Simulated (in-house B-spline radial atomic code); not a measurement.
**Lu⁵⁰⁺: binding energies from hole states**

How tightly is each shell of Lu⁵⁰⁺ bound, and how much do the other electrons relax when one leaves?

Program: in-house B-spline radial atomic code version 1. Level of theory: Dirac-Hartree-Fock, average of configuration, Fermi nucleus, basis-set limit. These are calculated values, not measurements, unless marked.

## Step 1: The atom as given

| Quantity | Value |
| --- | --- |
| element | lutetium (Z = 71) |
| charge | +50 |
| electrons | 21 |
| configuration | [Ar] 3d3 |
| Hamiltonian | Dirac-Coulomb |
| nucleus | Fermi, rms radius 5.370 fm |

Outer shells as boxes (Hund's rule):

[Ar] 3d3
```
[Ar] core
3d [↑ ][↑ ][↑ ][  ][  ]
```

The boxes draw the filling by Hund's rule, which heavy ions in jj coupling don't follow; these runs average over all states of the configuration.

The run's settings:

```ini
Z = 71
electrons = 21.0
configuration = [Ar] 3d3
hamiltonian = dirac
method = hf
spin_polarised = False
nucleus = fermi
rms_radius = 5.37
mass_number = 175
atomic_mass = 174.940777211
speed_of_light = 137.035999084
```

The reference is known from an earlier run: -12313.403298 hartree in all. Up to eight levels, counted from the top:

```csv
orbital,occupation,energy (eV),<r> (bohr)
2s1/2,2,-14111.5,0.08058
2p1/2,2,-13610.8,0.06693
2p3/2,4,-12475.9,0.07431
3s1/2,2,-5301.90,0.2006
3p1/2,2,-5092.39,0.1898
3p3/2,4,-4813.62,0.2015
3d3/2,1.2,-4540.36,0.1739
3d5/2,1.8,-4477.39,0.1775
```

## Step 2: The 1s hole

The settings differ from step 1 so:

```diff
@@ -1,4 +1,4 @@
 Z = 71
-electrons = 21.0
-configuration = [Ar] 3d3
+electrons = 20.0
+configuration = 1s1 2s2 2p6 3s2 3p6 3d3
 hamiltonian = dirac
```

The program writes no log. Results of the run, from its result record (rounded, main fields):

```text
status: converged
iterations: 8
energy [hartree]: {"total": -9854.92088099, "kinetic": 11071.3723883, "nuclear": -22244.0155608, "coulomb": 1441.35123873, "exact_exchange": -123.628947206}
breit [hartree]: {"gaunt": 6.776395, "retardation": -0.8701643, "frequency_dependence": -0.141938}
qed [hartree]: {"self_energy": 7.223849, "uehling": -1.25715, "wichmann_kroll": 0.04686617}
recoil [hartree]: 0.02344374
total_with_corrections [hartree]: -9843.11957948
orbitals [hartree, bohr; first row names the columns]:
  - ["name", "occ", "eps", "<r>"]
  - ["1s1/2", 1.0, -2506.3021, 0.01927]
  - ["2s1/2", 2.0, -532.52983, 0.07972]
  - ["2p1/2", 2.0, -517.08482, 0.065887]
  - ["2p3/2", 4.0, -473.30731, 0.073289]
  - ["3s1/2", 2.0, -201.10427, 0.19795]
  - ["3p1/2", 2.0, -194.02627, 0.1866]
  - ["3p3/2", 4.0, -183.23455, 0.19825]
  - ["3d3/2", 1.2, -173.23146, 0.17079]
  - ["3d5/2", 1.8, -170.75605, 0.17443]
sum_r [bohr^k]: {"-1": 313.3096, "1": 2.684679, "2": 0.5083502}
energy_minus_base [hartree]: 2458.48242
energy_minus_base_with_corrections [hartree]: 2447.23472
```

It took 0.32 s on 1 thread, shared host.

energy_minus_base is the energy less that of the reference run.

## Step 3: The 2s hole

The settings differ from step 2 so:

```diff
@@ -2,3 +2,3 @@
 electrons = 20.0
-configuration = 1s1 2s2 2p6 3s2 3p6 3d3
+configuration = 1s2 2s1 2p6 3s2 3p6 3d3
 hamiltonian = dirac
```

From the record:

```text
status: converged
iterations: 8
energy [hartree]: {"total": -11795.2219518, "kinetic": 13305.586834, "nuclear": -26496.1116981, "coulomb": 1552.1262198, "exact_exchange": -156.823307518}
breit [hartree]: {"gaunt": 14.02295, "retardation": -1.415474, "frequency_dependence": -0.2741191}
qed [hartree]: {"self_energy": 11.23869, "uehling": -2.021539, "wichmann_kroll": 0.07546758}
recoil [hartree]: 0.02550747
total_with_corrections [hartree]: -11773.5704678
orbitals [hartree, bohr; first row names the columns]:
  - ["name", "occ", "eps", "<r>"]
  - ["1s1/2", 2.0, -2473.7857, 0.019317]
  - ["2s1/2", 1.0, -529.03161, 0.080479]
  - ["2p1/2", 2.0, -510.38895, 0.066575]
  - ["2p3/2", 4.0, -468.1796, 0.073909]
  - ["3s1/2", 2.0, -200.10792, 0.19868]
  - ["3p1/2", 2.0, -192.88291, 0.18773]
  - ["3p3/2", 4.0, -182.36835, 0.1992]
  - ["3d3/2", 1.2, -172.91292, 0.17134]
  - ["3d5/2", 1.8, -170.48287, 0.17493]
sum_r [bohr^k]: {"-1": 373.2064, "1": 2.638013, "2": 0.5061596}
energy_minus_base [hartree]: 518.181346
energy_minus_base_with_corrections [hartree]: 516.783834
```

Wall time 0.33 s (1 thread, shared host).

## Step 4: The 2p1/2 hole

In configurations, a minus sign after the shell means j = l − 1/2 and a plus sign j = l + 1/2; the count of electrons follows.

The settings differ from step 3 so:

```diff
@@ -2,3 +2,3 @@
 electrons = 20.0
-configuration = 1s2 2s1 2p6 3s2 3p6 3d3
+configuration = 1s2 2s2 2p-1 2p+4 3s2 3p6 3d3
 hamiltonian = dirac
```

From the record:

```text
status: converged
iterations: 8
energy [hartree]: {"total": -11813.7303013, "kinetic": 13331.8672867, "nuclear": -26524.5026403, "coulomb": 1536.22358679, "exact_exchange": -157.318534374}
breit [hartree]: {"gaunt": 13.43929, "retardation": -1.336934, "frequency_dependence": -0.2668598}
qed [hartree]: {"self_energy": 11.91196, "uehling": -2.135627, "wichmann_kroll": 0.07955494}
recoil [hartree]: 0.02687685
total_with_corrections [hartree]: -11792.0120422
orbitals [hartree, bohr; first row names the columns]:
  - ["name", "occ", "eps", "<r>"]
  - ["1s1/2", 2.0, -2476.6988, 0.019302]
  - ["2s1/2", 2.0, -528.78992, 0.080192]
  - ["2p1/2", 1.0, -512.83599, 0.066786]
  - ["2p3/2", 4.0, -469.87456, 0.073781]
  - ["3s1/2", 2.0, -200.41997, 0.1986]
  - ["3p1/2", 2.0, -192.84719, 0.18748]
  - ["3p3/2", 4.0, -182.58783, 0.19897]
  - ["3d3/2", 1.2, -172.87541, 0.17136]
  - ["3d5/2", 1.8, -170.65415, 0.17467]
sum_r [bohr^k]: {"-1": 373.6076, "1": 2.648962, "2": 0.5073431}
energy_minus_base [hartree]: 499.672996
energy_minus_base_with_corrections [hartree]: 498.34226
```

Wall time 0.33 s (1 thread, shared host).

## Step 5: The 2p3/2 hole

The settings differ from step 4 so:

```diff
@@ -2,3 +2,3 @@
 electrons = 20.0
-configuration = 1s2 2s2 2p-1 2p+4 3s2 3p6 3d3
+configuration = 1s2 2s2 2p-2 2p+3 3s2 3p6 3d3
 hamiltonian = dirac
```

From the record:

```text
status: converged
iterations: 8
energy [hartree]: {"total": -11855.3690829, "kinetic": 13473.1673134, "nuclear": -26715.849679, "coulomb": 1545.99589202, "exact_exchange": -158.682609309}
breit [hartree]: {"gaunt": 13.90038, "retardation": -1.335777, "frequency_dependence": -0.2122783}
qed [hartree]: {"self_energy": 11.86284, "uehling": -2.143974, "wichmann_kroll": 0.0799093}
recoil [hartree]: 0.02661079
total_with_corrections [hartree]: -11833.1913703
orbitals [hartree, bohr; first row names the columns]:
  - ["name", "occ", "eps", "<r>"]
  - ["1s1/2", 2.0, -2474.6575, 0.019307]
  - ["2s1/2", 2.0, -528.28424, 0.080238]
  - ["2p1/2", 2.0, -511.57457, 0.066533]
  - ["2p3/2", 3.0, -469.47195, 0.074182]
  - ["3s1/2", 2.0, -200.33168, 0.19868]
  - ["3p1/2", 2.0, -193.01061, 0.1876]
  - ["3p3/2", 4.0, -182.36914, 0.1989]
  - ["3d3/2", 1.2, -173.02067, 0.17119]
  - ["3d5/2", 1.8, -170.45631, 0.17494]
sum_r [bohr^k]: {"-1": 376.3027, "1": 2.643188, "2": 0.5067742}
energy_minus_base [hartree]: 458.034215
energy_minus_base_with_corrections [hartree]: 457.162931
```

Wall time 0.33 s (1 thread, shared host).

## Step 6: The 3s hole

The settings differ from step 5 so:

```diff
@@ -2,3 +2,3 @@
 electrons = 20.0
-configuration = 1s2 2s2 2p-2 2p+3 3s2 3p6 3d3
+configuration = 1s2 2s2 2p6 3s1 3p6 3d3
 hamiltonian = dirac
```

From the record:

```text
status: converged
iterations: 8
energy [hartree]: {"total": -12118.6180067, "kinetic": 13709.4706571, "nuclear": -27285.1870704, "coulomb": 1624.94905203, "exact_exchange": -167.850645459}
breit [hartree]: {"gaunt": 14.71673, "retardation": -1.465794, "frequency_dependence": -0.2677309}
qed [hartree]: {"self_energy": 11.73903, "uehling": -2.110419, "wichmann_kroll": 0.0787091}
recoil [hartree]: 0.02624986
total_with_corrections [hartree]: -12095.9012336
orbitals [hartree, bohr; first row names the columns]:
  - ["name", "occ", "eps", "<r>"]
  - ["1s1/2", 2.0, -2466.1452, 0.019316]
  - ["2s1/2", 2.0, -523.82961, 0.080584]
  - ["2p1/2", 2.0, -505.74103, 0.066866]
  - ["2p3/2", 4.0, -463.94741, 0.074233]
  - ["3s1/2", 1.0, -199.22056, 0.19965]
  - ["3p1/2", 2.0, -191.14796, 0.18892]
  - ["3p3/2", 4.0, -180.78054, 0.20049]
  - ["3d3/2", 1.2, -171.297, 0.17283]
  - ["3d5/2", 1.8, -168.94624, 0.1764]
sum_r [bohr^k]: {"-1": 384.3212, "1": 2.534824, "2": 0.4746336}
energy_minus_base [hartree]: 194.785291
energy_minus_base_with_corrections [hartree]: 194.453068
```

Wall time 0.33 s (1 thread, shared host).

## Step 7: The 3p1/2 hole

The settings differ from step 6 so:

```diff
@@ -2,3 +2,3 @@
 electrons = 20.0
-configuration = 1s2 2s2 2p6 3s1 3p6 3d3
+configuration = 1s2 2s2 2p6 3s2 3p-1 3p+4 3d3
 hamiltonian = dirac
```

From the record:

```text
status: converged
iterations: 8
energy [hartree]: {"total": -12126.330009, "kinetic": 13719.7096093, "nuclear": -27297.2524497, "coulomb": 1619.85575918, "exact_exchange": -168.642927827}
breit [hartree]: {"gaunt": 14.57916, "retardation": -1.445601, "frequency_dependence": -0.2678172}
qed [hartree]: {"self_energy": 11.90651, "uehling": -2.13842, "wichmann_kroll": 0.07970634}
recoil [hartree]: 0.02668601
total_with_corrections [hartree]: -12103.5897839
orbitals [hartree, bohr; first row names the columns]:
  - ["name", "occ", "eps", "<r>"]
  - ["1s1/2", 2.0, -2466.7527, 0.019314]
  - ["2s1/2", 2.0, -524.30169, 0.08049]
  - ["2p1/2", 2.0, -505.85719, 0.066931]
  - ["2p3/2", 4.0, -464.31953, 0.07421]
  - ["3s1/2", 2.0, -198.84653, 0.19975]
  - ["3p1/2", 1.0, -191.76771, 0.18872]
  - ["3p3/2", 4.0, -181.16002, 0.20035]
  - ["3d3/2", 1.2, -171.19864, 0.17269]
  - ["3d5/2", 1.8, -169.15376, 0.17631]
sum_r [bohr^k]: {"-1": 384.4914, "1": 2.5445, "2": 0.4783185}
energy_minus_base [hartree]: 187.073289
energy_minus_base_with_corrections [hartree]: 186.764518
```

It took 0.32 s on 1 thread, shared host.

## Step 8: The 3p3/2 hole

The settings differ from step 7 so:

```diff
@@ -2,3 +2,3 @@
 electrons = 20.0
-configuration = 1s2 2s2 2p6 3s2 3p-1 3p+4 3d3
+configuration = 1s2 2s2 2p6 3s2 3p-2 3p+3 3d3
 hamiltonian = dirac
```

From the record:

```text
status: converged
iterations: 7
energy [hartree]: {"total": -12136.5635818, "kinetic": 13754.5184973, "nuclear": -27346.6843712, "coulomb": 1624.67491293, "exact_exchange": -169.072620822}
breit [hartree]: {"gaunt": 14.68523, "retardation": -1.444918, "frequency_dependence": -0.2524989}
qed [hartree]: {"self_energy": 11.8961, "uehling": -2.140816, "wichmann_kroll": 0.07980698}
recoil [hartree]: 0.02658999
total_with_corrections [hartree]: -12113.7140919
orbitals [hartree, bohr; first row names the columns]:
  - ["name", "occ", "eps", "<r>"]
  - ["1s1/2", 2.0, -2466.2143, 0.019315]
  - ["2s1/2", 2.0, -524.03151, 0.080506]
  - ["2p1/2", 2.0, -505.84682, 0.066856]
  - ["2p3/2", 4.0, -463.91578, 0.074303]
  - ["3s1/2", 2.0, -198.72332, 0.19979]
  - ["3p1/2", 2.0, -191.4032, 0.18891]
  - ["3p3/2", 3.0, -181.1139, 0.20035]
  - ["3d3/2", 1.2, -171.33296, 0.17285]
  - ["3d5/2", 1.8, -168.84371, 0.17636]
sum_r [bohr^k]: {"-1": 385.1877, "1": 2.533855, "2": 0.4736722}
energy_minus_base [hartree]: 176.839716
energy_minus_base_with_corrections [hartree]: 176.64021
```

Run time: 0.29 s. Hardware: 1 thread, shared host.

## Step 9: The 3d hole

The settings differ from step 8 so:

```diff
@@ -2,3 +2,3 @@
 electrons = 20.0
-configuration = 1s2 2s2 2p6 3s2 3p-2 3p+3 3d3
+configuration = 1s2 2s2 2p6 3s2 3p6 3d2
 hamiltonian = dirac
```

From the record:

```text
status: converged
iterations: 8
energy [hartree]: {"total": -12148.0167223, "kinetic": 13769.8556253, "nuclear": -27366.6791422, "coulomb": 1621.69265864, "exact_exchange": -172.885863983}
breit [hartree]: {"gaunt": 14.79878, "retardation": -1.463496, "frequency_dependence": -0.2652248}
qed [hartree]: {"self_energy": 11.9179, "uehling": -2.140908, "wichmann_kroll": 0.07981657}
recoil [hartree]: 0.02673325
total_with_corrections [hartree]: -12125.0631263
orbitals [hartree, bohr; first row names the columns]:
  - ["name", "occ", "eps", "<r>"]
  - ["1s1/2", 2.0, -2466.1486, 0.019317]
  - ["2s1/2", 2.0, -524.53838, 0.080508]
  - ["2p1/2", 2.0, -506.2219, 0.066862]
  - ["2p3/2", 4.0, -464.45713, 0.074221]
  - ["3s1/2", 2.0, -199.26093, 0.19958]
  - ["3p1/2", 2.0, -191.64596, 0.18876]
  - ["3p3/2", 4.0, -181.27087, 0.20026]
  - ["3d3/2", 0.8, -171.74615, 0.17257]
  - ["3d5/2", 1.2, -169.39123, 0.17611]
sum_r [bohr^k]: {"-1": 385.4693, "1": 2.557361, "2": 0.4838433}
energy_minus_base [hartree]: 165.386575
energy_minus_base_with_corrections [hartree]: 165.291175
```

It took 0.31 s on 1 thread, shared host.

## Step 10: Binding energies

| hole | ΔSCF (eV) | with Breit, QED, recoil (eV) | −ε of the parent (eV) | −ε less ΔSCF (eV) |
| --- | --- | --- | --- | --- |
| 1s | 66898.7 | 66592.6 | 66938.1 | 39.35 |
| 2s | 14100.4 | 14062.4 | 14111.5 | 11.06 |
| 2p1/2 | 13596.8 | 13560.6 | 13610.8 | 14.03 |
| 2p3/2 | 12463.7 | 12440.0 | 12475.9 | 12.16 |
| 3s | 5300.38 | 5291.34 | 5301.90 | 1.52 |
| 3p1/2 | 5090.52 | 5082.12 | 5092.39 | 1.86 |
| 3p3/2 | 4812.05 | 4806.62 | 4813.62 | 1.56 |
| 3d | 4500.40 | 4497.80 | - | - |

Relaxation of the remaining electrons brings each binding energy under −ε, by 39.4 eV for 1s and 1.56 eV for 3p3/2. The difference of the 1s and 2p3/2 holes gives a Kα1 line at 54152.6 eV for this charge state (with Breit, QED and recoil). The spin-orbit splitting of the 2p hole is 1120.55 eV with those corrections. A dash stands where an open shell is averaged over j, so that no single parent level belongs to the hole. Values are for the free ion, measured from the vacuum level.
